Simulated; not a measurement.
# TlAuCl3: one candidate structure, part 2 of 3

Where does TlAuCl3 go from the start given, hexagonal perovskite (2H) type (P6_3/mmc, No. 194)?

DFT PBE, scalar-relativistic, plane waves, PAW. The steps go on from the part before.

### Step 3. Coarse relaxation

Changes to input.yaml since step 2:

```diff
@@ -29 +29,6 @@
   eigenvalues: true
+relax:
+  adjacent_minimum: "off"
+  f_tol: 0.04
+  max_steps: 70
+  cell: { stress_tol: 0.4 }
```

On the command line:

```
dft run input.yaml --threads 1 --pin off --max-ram 2560MiB --backend cpu --events-out ev --progress --plain --runs-dir out
```

Log:

```text
Warning: RAYON_NUM_THREADS=1 ignored (pool sized by the plan → 1); use --threads N
Engine: dft, aarch64-unknown-linux-gnu
Pseudopotentials: kind: paw
Pseudopotential: Tl, paw, valence charge 13, recommended cutoff 420 eV (normal), Tl.paw
Pseudopotential: Au, paw, valence charge 19, recommended cutoff 420 eV (normal), Au.paw
Pseudopotential: Cl, paw, valence charge 7, recommended cutoff 420 eV (normal), Cl.paw
Functional definition: PBE
  parameter kappa = 0.804
  parameter beta = 0.06672455060314922
  exchange = pbe_x(kappa = kappa, mu = beta*pi^2/3)
  correlation = pbe_c(beta = beta)
Crystal: 10 atoms, lattice volume = 254.471 Å³
Basis set: ecut = 420 eV, 5019 PW (Γ), exchange–correlation on 96×96×90 points (8 copies of the dense FFT grid, shifted against one another)
Bands: 64, of which v1, the nominal top of the filled ones, is band 53 counted from 1 (52 counted from 0)
Symmetry: 24 space group operations
Space group: P63/mmc (ITA 194), of the structure as read, at distance tolerance 6.3e-5 Å
k-points: 9 of 36
Non-local potential: Tl, projectors of the file, l = 0: 2, l = 1: 2, l = 2: 2, l = 3: 1
Non-local potential: Au, projectors of the file, l = 0: 3, l = 1: 2, l = 2: 2, l = 3: 1
Non-local potential: Cl, projectors of the file, l = 0: 2, l = 1: 2, l = 2: 2
PAW form: soft (Blöchl's): semilocal exchange-correlation on the pseudo side does not see the compensation charge
PAW one-centre angular grid: Tl, 590 points (default); XC on 64 Gauss nodes
PAW one-centre angular grid: Au, 590 points (default); XC on 64 Gauss nodes
PAW one-centre angular grid: Cl, 110 points (default); XC on 64 Gauss nodes
Initial density: superposition of atomic densities (neutral atoms: chi_scale 0, normalization atom), corrected by the library's trained network
Initial wavefunctions: pseudopotential atomic-orbital guess
Functional: x = pbe(κ = 0.804, μ = 0.2195149727645171), c = pbe(β = 0.06672455060314922)
SCF iter   1: F=—  HF=-55663.513049 eV  |F-HF|=—  |Δ(HF+E_count)|=         —  Δρ=1.03e-2  dr2=5.13e-1  ethr=1.77e-3  ⟨swp⟩=7.3  Hψ=2308  notcnv=0
preconditioner: auto → LDOS  [insulator: Δε(μ)=0.336 eV  Ē_g=11.335 eV  σ=0.100 eV  W_gap=0.89  n_scr=70 (ndim 8)  ℏωp=22.1 eV  f_vac=0.082  D(μ)=2.91/eV (n_scr^D=8)  ε∞_Penn≈4.8  β→1.0]
SCF iter   2: F=—  HF=-55663.436325 eV  |F-HF|=—  |Δ(HF+E_count)|=   7.67e-2  Δρ=5.80e-3  dr2=1.08e-1  ethr=4.84e-4  ⟨swp⟩=3.1  Hψ=1035  notcnv=0  defer=24
SCF iter   3: F=—  HF=-55663.410215 eV  |F-HF|=—  |Δ(HF+E_count)|=   2.61e-2  Δρ=2.38e-3  dr2=3.28e-2  ethr=1.02e-4  ⟨swp⟩=2.0  Hψ=1028  notcnv=0  defer=24
SCF iter   4: F=—  HF=-55663.404699 eV  |F-HF|=—  |Δ(HF+E_count)|=   5.52e-3  Δρ=1.22e-3  dr2=6.06e-3  ethr=3.09e-5  ⟨swp⟩=2.0  Hψ=795  notcnv=0  defer=24
SCF iter   5: F=—  HF=-55663.403399 eV  |F-HF|=—  |Δ(HF+E_count)|=   1.30e-3  Δρ=2.74e-4  dr2=4.17e-4  ethr=5.72e-6  ⟨swp⟩=2.1  Hψ=790  notcnv=0  defer=24
SCF iter   6: F=—  HF=-55663.403314 eV  |F-HF|=—  |Δ(HF+E_count)|=   8.49e-5  Δρ=4.38e-5  dr2=5.35e-6  ethr=3.94e-7  ⟨swp⟩=2.0  Hψ=829  notcnv=0  defer=24
SCF iter   7: F=—  HF=-55663.403481 eV  |F-HF|=—  |Δ(HF+E_count)|=   1.67e-4  Δρ=1.15e-5  dr2=2.66e-7  ethr=5.05e-9  ⟨swp⟩=2.0  Hψ=955  notcnv=0  defer=24
SCF iter   8: F=-55663.403481 eV  HF=-55663.403481 eV  |F-HF|=1.97e-8  |Δ(HF+E_count)|=   3.59e-7  Δρ=2.17e-6  dr2=1.73e-8  ethr=9.43e-11  ⟨swp⟩=11.7  Hψ=2716  notcnv=0
SCF 1 converged in 8 iterations: F = -55663.403481 eV  dr2 = 1.73e-8
relax step   1: F+E_penalty+E_count = -55663.40348124 eV  Δ(F+E_penalty+E_count) = +0.000e0 eV  max|allowed force component| = 5.022e0 eV/Å  Δτ_max = 0.0000 Å  P = +18.033 GPa  Ω = 254.471 Å³  (8 SCF iters, dr2 threshold 1.00e-7 eV, accepted)
Crystal: 10 atoms, lattice volume = 270.814 Å³
Basis set: ecut = 420 eV, 5247 PW (Γ), exchange–correlation on 96×96×90 points (8 copies of the dense FFT grid, shifted against one another)
Initial density: handed on by an earlier stage of this run
Initial wavefunctions: those handed on with the density
iter 1 solved again at ethr=1.02e-3 eV; its pass at ethr=3.10e-3 eV (dr2=1.08e0 eV) is discarded
SCF iter   1: F=—  HF=-55668.037674 eV  |F-HF|=—  |Δ(HF+E_count)|=         —  Δρ=1.25e-2  dr2=1.09e0  ethr=1.02e-3  ⟨swp⟩=2.4  Hψ=2574  notcnv=0
preconditioner: auto → LDOS  [metal: Δε(μ)=0.064 eV  Ē_g=10.712 eV  σ=0.100 eV  W_gap=0.33  n_scr=70 (ndim 8)  ℏωp=21.4 eV  f_vac=0.046  D(μ)=7.58/eV (n_scr^D=46)  β→1.0]
SCF iter   2: F=—  HF=-55667.892640 eV  |F-HF|=—  |Δ(HF+E_count)|=   1.45e-1  Δρ=1.18e-2  dr2=4.30e-1  ethr=1.02e-3  ⟨swp⟩=3.2  Hψ=1012  notcnv=0
SCF iter   3: F=—  HF=-55667.846991 eV  |F-HF|=—  |Δ(HF+E_count)|=   4.56e-2  Δρ=7.07e-3  dr2=3.11e-1  ethr=4.06e-4  ⟨swp⟩=2.0  Hψ=993  notcnv=0  defer=13
SCF iter   4: F=—  HF=-55667.792836 eV  |F-HF|=—  |Δ(HF+E_count)|=   5.42e-2  Δρ=4.11e-3  dr2=6.05e-2  ethr=2.94e-4  ⟨swp⟩=2.0  Hψ=765  notcnv=0  defer=13
SCF iter   5: F=—  HF=-55667.781773 eV  |F-HF|=—  |Δ(HF+E_count)|=   1.11e-2  Δρ=6.68e-4  dr2=1.54e-3  ethr=5.71e-5  ⟨swp⟩=2.0  Hψ=825  notcnv=0  defer=13
SCF iter   6: F=—  HF=-55667.781503 eV  |F-HF|=—  |Δ(HF+E_count)|=   2.70e-4  Δρ=1.74e-4  dr2=9.49e-5  ethr=1.46e-6  ⟨swp⟩=2.0  Hψ=1009  notcnv=0  defer=13
SCF iter   7: F=—  HF=-55667.781678 eV  |F-HF|=—  |Δ(HF+E_count)|=   1.75e-4  Δρ=5.44e-5  dr2=8.43e-6  ethr=8.95e-8  ⟨swp⟩=2.0  Hψ=860  notcnv=0  defer=13
SCF iter   8: F=-55667.781680 eV  HF=-55667.781680 eV  |F-HF|=2.00e-7  |Δ(HF+E_count)|=   1.84e-6  Δρ=1.34e-5  dr2=5.25e-7  ethr=9.43e-10  ⟨swp⟩=9.2  Hψ=2928  notcnv=0
SCF 2 converged in 8 iterations: F = -55667.781680 eV  dr2 = 5.25e-7
relax step   2: F+E_penalty+E_count = -55667.78168021 eV  Δ(F+E_penalty+E_count) = -4.378e0 eV  max|allowed force component| = 1.184e0 eV/Å  Δτ_max = 0.1909 Å  P = +3.850 GPa  Ω = 270.814 Å³  energy of the carried Pulay correction = -2.267e-3 eV  (8 SCF iters, dr2 threshold 1.00e-6 eV, accepted)
Crystal: 10 atoms, lattice volume = 272.459 Å³
Basis set: ecut = 420 eV, 5295 PW (Γ), exchange–correlation on 96×96×90 points (8 copies of the dense FFT grid, shifted against one another)
iter 1 solved again at ethr=5.16e-5 eV; its pass at ethr=3.10e-3 eV (dr2=5.46e-2 eV) is discarded
SCF iter   1: F=—  HF=-55668.180429 eV  |F-HF|=—  |Δ(HF+E_count)|=         —  Δρ=3.90e-3  dr2=5.59e-2  ethr=5.16e-5  ⟨swp⟩=2.0  Hψ=2317  notcnv=0
preconditioner: auto → LDOS  [insulator: Δε(μ)=0.148 eV  Ē_g=10.521 eV  σ=0.100 eV  W_gap=0.64  n_scr=70 (ndim 8)  ℏωp=21.3 eV  f_vac=0.042  D(μ)=8.33/eV (n_scr^D=70)  ε∞_Penn≈5.1  β→1.0]
SCF iter   2: F=—  HF=-55668.174412 eV  |F-HF|=—  |Δ(HF+E_count)|=   6.02e-3  Δρ=2.58e-3  dr2=2.12e-2  ethr=5.16e-5  ⟨swp⟩=2.0  Hψ=829  notcnv=0
SCF iter   3: F=—  HF=-55668.172405 eV  |F-HF|=—  |Δ(HF+E_count)|=   2.01e-3  Δρ=1.56e-3  dr2=1.61e-2  ethr=2.00e-5  ⟨swp⟩=2.0  Hψ=836  notcnv=0
SCF iter   4: F=—  HF=-55668.170027 eV  |F-HF|=—  |Δ(HF+E_count)|=   2.38e-3  Δρ=1.09e-3  dr2=4.93e-3  ethr=1.52e-5  ⟨swp⟩=2.0  Hψ=707  notcnv=0
SCF iter   5: F=—  HF=-55668.169050 eV  |F-HF|=—  |Δ(HF+E_count)|=   9.76e-4  Δρ=1.76e-4  dr2=8.89e-5  ethr=4.65e-6  ⟨swp⟩=2.0  Hψ=791  notcnv=0
SCF iter   6: F=—  HF=-55668.169170 eV  |F-HF|=—  |Δ(HF+E_count)|=   1.20e-4  Δρ=3.47e-5  dr2=3.77e-6  ethr=8.39e-8  ⟨swp⟩=2.0  Hψ=981  notcnv=0
SCF iter   7: F=-55668.169172 eV  HF=-55668.169172 eV  |F-HF|=3.00e-7  |Δ(HF+E_count)|=   1.85e-6  Δρ=1.50e-5  dr2=6.23e-7  ethr=9.43e-10  ⟨swp⟩=7.3  Hψ=2543  notcnv=0
SCF 3 converged in 7 iterations: F = -55668.169172 eV  dr2 = 6.23e-7
relax step   3: F+E_penalty+E_count = -55668.16917160 eV  Δ(F+E_penalty+E_count) = -3.875e-1 eV  max|allowed force component| = 4.765e-1 eV/Å  Δτ_max = 0.0729 Å  P = +1.464 GPa  Ω = 272.459 Å³  energy of the carried Pulay correction = -2.487e-3 eV  (7 SCF iters, dr2 threshold 1.00e-6 eV, accepted)
Crystal: 10 atoms, lattice volume = 277.931 Å³
Basis set: ecut = 420 eV, 5397 PW (Γ), exchange–correlation on 96×96×90 points (8 copies of the dense FFT grid, shifted against one another)
iter 1 solved again at ethr=4.17e-5 eV; its pass at ethr=3.10e-3 eV (dr2=4.42e-2 eV) is discarded
SCF iter   1: F=—  HF=-55668.261503 eV  |F-HF|=—  |Δ(HF+E_count)|=         —  Δρ=3.07e-3  dr2=4.48e-2  ethr=4.17e-5  ⟨swp⟩=2.2  Hψ=2404  notcnv=0
preconditioner: auto → LDOS  [metal: Δε(μ)=0.101 eV  Ē_g=10.345 eV  σ=0.100 eV  W_gap=0.48  n_scr=70 (ndim 8)  ℏωp=21.1 eV  f_vac=0.041  D(μ)=8.38/eV (n_scr^D=70)  β→1.0]
SCF iter   2: F=—  HF=-55668.256006 eV  |F-HF|=—  |Δ(HF+E_count)|=   5.50e-3  Δρ=2.25e-3  dr2=1.70e-2  ethr=4.17e-5  ⟨swp⟩=2.0  Hψ=832  notcnv=0
SCF iter   3: F=—  HF=-55668.254304 eV  |F-HF|=—  |Δ(HF+E_count)|=   1.70e-3  Δρ=1.37e-3  dr2=1.26e-2  ethr=1.61e-5  ⟨swp⟩=2.0  Hψ=838  notcnv=0
SCF iter   4: F=—  HF=-55668.252454 eV  |F-HF|=—  |Δ(HF+E_count)|=   1.85e-3  Δρ=9.20e-4  dr2=3.63e-3  ethr=1.19e-5  ⟨swp⟩=2.3  Hψ=760  notcnv=0
SCF iter   5: F=—  HF=-55668.251774 eV  |F-HF|=—  |Δ(HF+E_count)|=   6.80e-4  Δρ=1.56e-4  dr2=9.23e-5  ethr=3.42e-6  ⟨swp⟩=2.0  Hψ=788  notcnv=0
SCF iter   6: F=—  HF=-55668.251904 eV  |F-HF|=—  |Δ(HF+E_count)|=   1.31e-4  Δρ=4.17e-5  dr2=5.19e-6  ethr=8.71e-8  ⟨swp⟩=2.0  Hψ=979  notcnv=0
SCF iter   7: F=-55668.251904 eV  HF=-55668.251904 eV  |F-HF|=1.20e-7  |Δ(HF+E_count)|=   1.14e-7  Δρ=1.18e-5  dr2=3.69e-7  ethr=9.43e-10  ⟨swp⟩=7.4  Hψ=2557  notcnv=0
SCF 4 converged in 7 iterations: F = -55668.251904 eV  dr2 = 3.69e-7
relax step   4: F+E_penalty+E_count = -55668.25190439 eV  Δ(F+E_penalty+E_count) = -8.273e-2 eV  max|allowed force component| = 1.600e-2 eV/Å  Δτ_max = 0.0511 Å  P = -0.410 GPa  Ω = 277.931 Å³  energy of the carried Pulay correction = -3.211e-3 eV  (7 SCF iters, dr2 threshold 1.00e-6 eV, accepted)
Crystal: 10 atoms, lattice volume = 276.165 Å³
Basis set: ecut = 420 eV, 5391 PW (Γ), exchange–correlation on 96×96×90 points (8 copies of the dense FFT grid, shifted against one another)
iter 1 solved again at ethr=5.97e-7 eV; its pass at ethr=3.10e-3 eV (dr2=6.32e-4 eV) is discarded
SCF iter   1: F=—  HF=-55668.256863 eV  |F-HF|=—  |Δ(HF+E_count)|=         —  Δρ=2.36e-4  dr2=5.30e-4  ethr=5.97e-7  ⟨swp⟩=2.4  Hψ=2350  notcnv=0
preconditioner: auto → LDOS  [metal: Δε(μ)=0.103 eV  Ē_g=10.357 eV  σ=0.100 eV  W_gap=0.49  n_scr=70 (ndim 8)  ℏωp=21.2 eV  f_vac=0.040  D(μ)=8.33/eV (n_scr^D=70)  β→1.0]
SCF iter   2: F=—  HF=-55668.256706 eV  |F-HF|=—  |Δ(HF+E_count)|=   1.57e-4  Δρ=2.09e-4  dr2=1.57e-4  ethr=5.00e-7  ⟨swp⟩=2.0  Hψ=928  notcnv=0
SCF iter   3: F=—  HF=-55668.256665 eV  |F-HF|=—  |Δ(HF+E_count)|=   4.05e-5  Δρ=1.03e-4  dr2=5.43e-5  ethr=1.48e-7  ⟨swp⟩=2.0  Hψ=904  notcnv=0
SCF iter   4: F=—  HF=-55668.256659 eV  |F-HF|=—  |Δ(HF+E_count)|=   6.25e-6  Δρ=7.55e-5  dr2=2.76e-5  ethr=5.13e-8  ⟨swp⟩=2.0  Hψ=663  notcnv=0
SCF iter   5: F=—  HF=-55668.256655 eV  |F-HF|=—  |Δ(HF+E_count)|=   4.11e-6  Δρ=3.18e-5  dr2=6.33e-6  ethr=2.60e-8  ⟨swp⟩=2.1  Hψ=728  notcnv=0
SCF iter   6: F=-55668.256654 eV  HF=-55668.256654 eV  |F-HF|=1.27e-7  |Δ(HF+E_count)|=   1.30e-6  Δρ=8.30e-6  dr2=2.04e-7  ethr=6.08e-10  ⟨swp⟩=4.1  Hψ=2406  notcnv=0
SCF 5 converged in 6 iterations: F = -55668.256654 eV  dr2 = 2.04e-7
relax step   5: F+E_penalty+E_count = -55668.25665356 eV  Δ(F+E_penalty+E_count) = -4.749e-3 eV  max|allowed force component| = 8.510e-3 eV/Å  Δτ_max = 0.0013 Å  P = -0.227 GPa  Ω = 276.165 Å³  energy of the carried Pulay correction = -2.979e-3 eV  (6 SCF iters, dr2 threshold 6.44e-7 eV, accepted)
Initial wavefunctions: pseudopotential atomic-orbital guess (no wavefunctions were taken with the density)
iter 1 solved again at ethr=1.61e-7 eV; its pass at ethr=3.10e-3 eV (dr2=1.70e-4 eV) is discarded
SCF iter   1: F=—  HF=-55668.255794 eV  |F-HF|=—  |Δ(HF+E_count)|=         —  Δρ=2.37e-4  dr2=8.25e-6  ethr=1.61e-7  ⟨swp⟩=3.1  Hψ=3694  notcnv=0
preconditioner: auto → LDOS  [metal: Δε(μ)=0.103 eV  Ē_g=10.358 eV  σ=0.100 eV  W_gap=0.49  n_scr=70 (ndim 8)  ℏωp=21.2 eV  f_vac=0.040  D(μ)=8.33/eV (n_scr^D=70)  β→1.0]
SCF iter   2: F=—  HF=-55668.258983 eV  |F-HF|=—  |Δ(HF+E_count)|=   3.19e-3  Δρ=3.14e-5  dr2=2.17e-6  ethr=7.78e-9  ⟨swp⟩=2.0  Hψ=1054  notcnv=0
SCF iter   3: F=—  HF=-55668.258980 eV  |F-HF|=—  |Δ(HF+E_count)|=   2.63e-6  Δρ=1.07e-5  dr2=3.32e-7  ethr=2.05e-9  ⟨swp⟩=2.0  Hψ=1054  notcnv=0
SCF iter   4: F=—  HF=-55668.258982 eV  |F-HF|=—  |Δ(HF+E_count)|=   1.76e-6  Δρ=2.57e-6  dr2=1.52e-8  ethr=3.13e-10  ⟨swp⟩=2.0  Hψ=928  notcnv=0
SCF iter   5: F=—  HF=-55668.258982 eV  |F-HF|=—  |Δ(HF+E_count)|=   1.08e-7  Δρ=1.43e-6  dr2=1.09e-8  ethr=6.04e-12  ⟨swp⟩=6.6  Hψ=2176  notcnv=0
SCF iter   6: F=-55668.258982 eV  HF=-55668.258982 eV  |F-HF|=4.45e-9  |Δ(HF+E_count)|=   2.08e-9  Δρ=1.03e-6  dr2=5.13e-9  ethr=6.04e-12  ⟨swp⟩=3.0  Hψ=1735  notcnv=0
SCF 6 converged in 6 iterations: F = -55668.258982 eV  dr2 = 5.13e-9
relax step   6: F+E_penalty+E_count = -55668.25898237 eV  Δ(F+E_penalty+E_count) = -2.329e-3 eV  max|allowed force component| = 8.370e-3 eV/Å  Δτ_max = 0.0000 Å  P = -0.234 GPa  Ω = 276.165 Å³  stress off target by 3.19e-1 GPa  SCF on the basis re-selected at this cell (its energy is not comparable with the rows above)  (6 SCF iters)
basis re-selected at this cell: Δ(F+E_penalty+E_count) = -2.329e-3 eV, ΔP = -0.007 GPa vs the last step (what re-selecting the basis moved, of the pressure what is left beyond the Pulay correction that the steps carried, after the strain that the cell walked since its last selection, with what the two solves' SCF thresholds leave and, on support functions, any second-order correction that the steps lacked; it is no measure of the basis error at this ecutwfc). This SCF's stress stands 3.19e-1 GPa from its target on what of the cell is left free (relax.cell.stress_tol is 4.00e-1 GPa) and its largest allowed force component is 8.37e-3 eV/Å (relax.f_tol is 4.00e-2 eV/Å): within both
SCF converged after 6 iterations
Free energy (F): -55668.258982 eV
Harris-Foulkes:  -55668.258982 eV  (|F-HF|=4.45e-9)
Internal energy: -55668.217313 eV  (E = F + TS)
E sigma→0 (E₀):  -55668.238148 eV
Entropy (-TS):   -0.041670 eV (-4.167 meV/atom)
Fermi energy:    5.127248 eV
--- Per-component energies (eV) ---
  E_band       = -1089.578062
  E_kinetic    = 2828.091737
  E_local      = -11070.471762  (includes V_loc(G=0)·N_el)
  E_nonlocal   = 960.739975
  E_hartree    = 4495.564093
  E_xc         = -1553.112543
  E_vxc        = -1556.084536  (∫ρ·V_xc dr)
  E_paw        = -43693.376767  (= ΣΔE_a)
  E_vpaw       = -1242.978507  (= ΣTr[D̂ρ^β])
  E_aug_tail   = 0.003452  (compensation charges beyond the density's cutoff)
  E_ewald      = -7635.655498
  E_smearing   = -0.041670  (= −TS)
  E_closure    = 0.000000  (closes the sum)
  Σ components = -55668.258982   (vs F -55668.258982, Δ=0.00e0)
--- Forces (eV/Å), atoms counted from 1 ---
  atom   1  Tl    -0.00000000    -0.00000000     0.00000000
  atom   2  Tl     0.00000000     0.00000000     0.00000000
  atom   3  Au     0.00000000     0.00000000    -0.00000000
  atom   4  Au     0.00000000     0.00000000     0.00000000
  atom   5  Cl     0.00000000     0.00836957     0.00000000
  atom   6  Cl    -0.00724826     0.00418478     0.00000000
  atom   7  Cl    -0.00000000    -0.00836957     0.00000000
  atom   8  Cl     0.00724826    -0.00418478     0.00000000
  atom   9  Cl    -0.00724826    -0.00418478     0.00000000
  atom  10  Cl     0.00724826     0.00418478     0.00000000
  max |Σ_I F_I| component: 8.67e-18 eV/Å
--- Stress (GPa, compression-positive) ---
       -0.318939       0.000000       0.000000
        0.000000      -0.318939       0.000000
        0.000000       0.000000      -0.064972
  P = ⅓ Tr σ = -0.2343 GPa (-2.343 kbar)
--- Band table (eV; the first three rows and the last of 9) ---
  k-point 0: bands = ["-99.2479", "-99.2467", "-50.8180", "-50.7702", "-50.6930", "-50.6930", "-50.6889", "-50.6889", "-9.7352", "-9.2624", "-9.1441", "-9.1441", "-9.1072", "-9.1072", "-5.2331", "-5.2331", "-5.2274", "-5.2232", "-5.2232", "-5.2160", "-5.2132", "-5.2132", "-5.2044", "-5.2044", "-0.8357", "0.2760", "0.3594", "0.3594", "0.5378", "1.0003", "1.0674", "1.0674", "1.4296", "1.4296", "1.6167", "1.8236", "2.0207", "2.0207", "2.1949", "2.1949", "2.6010", "2.6010", "3.0748", "3.2446", "3.2735", "3.2735", "3.2941", "3.2941", "3.6879", "3.7248", "4.7883", "4.7883", "5.5079", "5.5079", "7.6092", "7.9912", "9.4159", "9.8589", "9.8589", "9.8625", "9.8625", "10.4216", "10.8358", "12.6137"]
  k-point 1: bands = ["-99.2477", "-99.2469", "-50.8110", "-50.7772", "-50.6924", "-50.6924", "-50.6895", "-50.6895", "-9.6684", "-9.3341", "-9.1386", "-9.1386", "-9.1126", "-9.1126", "-5.2294", "-5.2294", "-5.2263", "-5.2223", "-5.2223", "-5.2190", "-5.2122", "-5.2122", "-5.2060", "-5.2060", "-0.5948", "0.0496", "0.5096", "0.5096", "0.7799", "0.9676", "1.0061", "1.0061", "1.2171", "1.2171", "1.3315", "1.5898", "1.5898", "1.7451", "2.5158", "2.5158", "2.8426", "2.8426", "3.3097", "3.3188", "3.3188", "3.3355", "3.3465", "3.3465", "3.4691", "3.6487", "4.8440", "4.8440", "5.3942", "5.3942", "7.4581", "8.1900", "9.2518", "9.8459", "9.8459", "10.0533", "10.0772", "10.0772", "11.6808", "11.6808"]
  k-point 2: bands = ["-99.2473", "-99.2473", "-50.7941", "-50.7941", "-50.6910", "-50.6910", "-50.6910", "-50.6910", "-9.5038", "-9.5038", "-9.1256", "-9.1256", "-9.1256", "-9.1256", "-5.2236", "-5.2236", "-5.2233", "-5.2233", "-5.2233", "-5.2233", "-5.2095", "-5.2095", "-5.2095", "-5.2095", "-0.0709", "-0.0709", "0.5123", "0.5123", "0.8765", "0.8765", "0.8765", "0.8765", "1.0988", "1.0988", "1.0988", "1.0988", "1.7373", "1.7373", "2.8892", "2.8892", "2.8892", "2.8892", "3.2920", "3.2920", "3.3533", "3.3533", "3.3533", "3.3533", "3.4738", "3.4738", "5.0989", "5.0989", "5.0989", "5.0989", "7.7795", "7.7795", "9.7111", "9.7111", "10.0162", "10.0162", "10.0162", "10.0162", "11.9298", "11.9298"]
  k-point 8: bands = ["-99.2473", "-99.2473", "-50.7941", "-50.7941", "-50.6910", "-50.6910", "-50.6910", "-50.6910", "-9.3290", "-9.3290", "-9.3085", "-9.3085", "-9.1264", "-9.1264", "-5.2293", "-5.2293", "-5.2281", "-5.2281", "-5.2229", "-5.2229", "-5.2191", "-5.2191", "-5.2144", "-5.2144", "0.0013", "0.0013", "0.4667", "0.4667", "0.5172", "0.5172", "0.9679", "0.9679", "1.3022", "1.3022", "1.3825", "1.3825", "2.0444", "2.0444", "2.6300", "2.6300", "2.7898", "2.7898", "2.8311", "2.8311", "3.5855", "3.5855", "3.6415", "3.6415", "3.6898", "3.6898", "4.5850", "4.5850", "5.0785", "5.0785", "8.6241", "8.6241", "8.7222", "8.7222", "9.2323", "9.2323", "9.3765", "9.3765", "12.6389", "12.6389"]
--- Relaxed structure (5 steps of the walk, 5 accepted, 1 SCFs on fresh bases) ---
  F+E_penalty+E_count = -55668.25898237 eV   max|allowed force component| = 8.370e-3 eV/Å   (the final SCF, on the basis selected at the relaxed cell)
  cell:  # Å, volume = 276.1653 Å³
    - [7.164071329060382, 1.13566465396607e-33, 3.5489520436439685e-35]
    - [-3.582035664530191, 6.204267765490038, 4.125428075069529e-34]
    - [3.032053166970515e-35, 4.24487443375872e-34, 6.21324691762421]
  atoms:
    - { symbol: Tl, position: [0.33333333333333326, 0.6666666666666666, 0.7499999999999999] }
    - { symbol: Tl, position: [0.6666666666666667, 0.33333333333333326, 0.24999999999999997] }
    - { symbol: Au, position: [-4.594876422151408e-19, -1.3151256107041215e-18, 0.49999999999999994] }
    - { symbol: Au, position: [-4.594876422151413e-19, -1.3151256107041214e-18, -1.8546030753437107e-68] }
    - { symbol: Cl, position: [0.17205226716946634, 0.3441045343389328, 0.24999999999999997] }
    - { symbol: Cl, position: [0.8279477328305336, 0.17205226716946637, 0.7499999999999999] }
    - { symbol: Cl, position: [0.8279477328305335, 0.6558954656610672, 0.7499999999999999] }
    - { symbol: Cl, position: [0.1720522671694664, 0.8279477328305337, 0.24999999999999997] }
    - { symbol: Cl, position: [0.6558954656610673, 0.8279477328305337, 0.24999999999999997] }
    - { symbol: Cl, position: [0.34410453433893273, 0.17205226716946637, 0.7499999999999999] }
```

It took 59 s on 1 thread of Arm Neoverse V2, shared host; peak memory 0.55 GiB.

Relaxation path:

| step | E - E(step 1) (eV/cell) | largest force component (eV/Å) | pressure (GPa) | volume (Å³) |
| --- | --- | --- | --- | --- |
| 1 | 0.0000 | 5.0222 | 18.03 | 254.47 |
| 2 | -4.3782 | 1.1844 | 3.85 | 270.81 |
| 3 | -4.7657 | 0.4765 | 1.46 | 272.46 |
| 4 | -4.8484 | 0.0160 | -0.41 | 277.93 |
| 5 | -4.8532 | 0.0085 | -0.23 | 276.17 |
| 6 | -4.8555 | 0.0084 | -0.23 | 276.17 |

Step 1 is the start. Step 6 repeats the geometry before it on a plane-wave basis chosen anew for that cell, so its energy need not be comparable with the rows above.

|  | before | after | change |
| --- | --- | --- | --- |
| a (Å) | 7.006 | 7.164 | +2.3 % |
| b (Å) | 7.006 | 7.164 | +2.3 % |
| c (Å) | 5.986 | 6.213 | +3.8 % |
| volume (Å³/atom) | 25.45 | 27.62 | +8.5 % |
| shortest distance (Å) | 2.319 | 2.640 | +13.8 % |
| space group (0.01 Å) | P6_3/mmc | P6_3/mmc | same |


Forces and stress were held to the start's 24 operations: a distortion of lower symmetry was not tested.

(Part 2 of 3 ends here.)
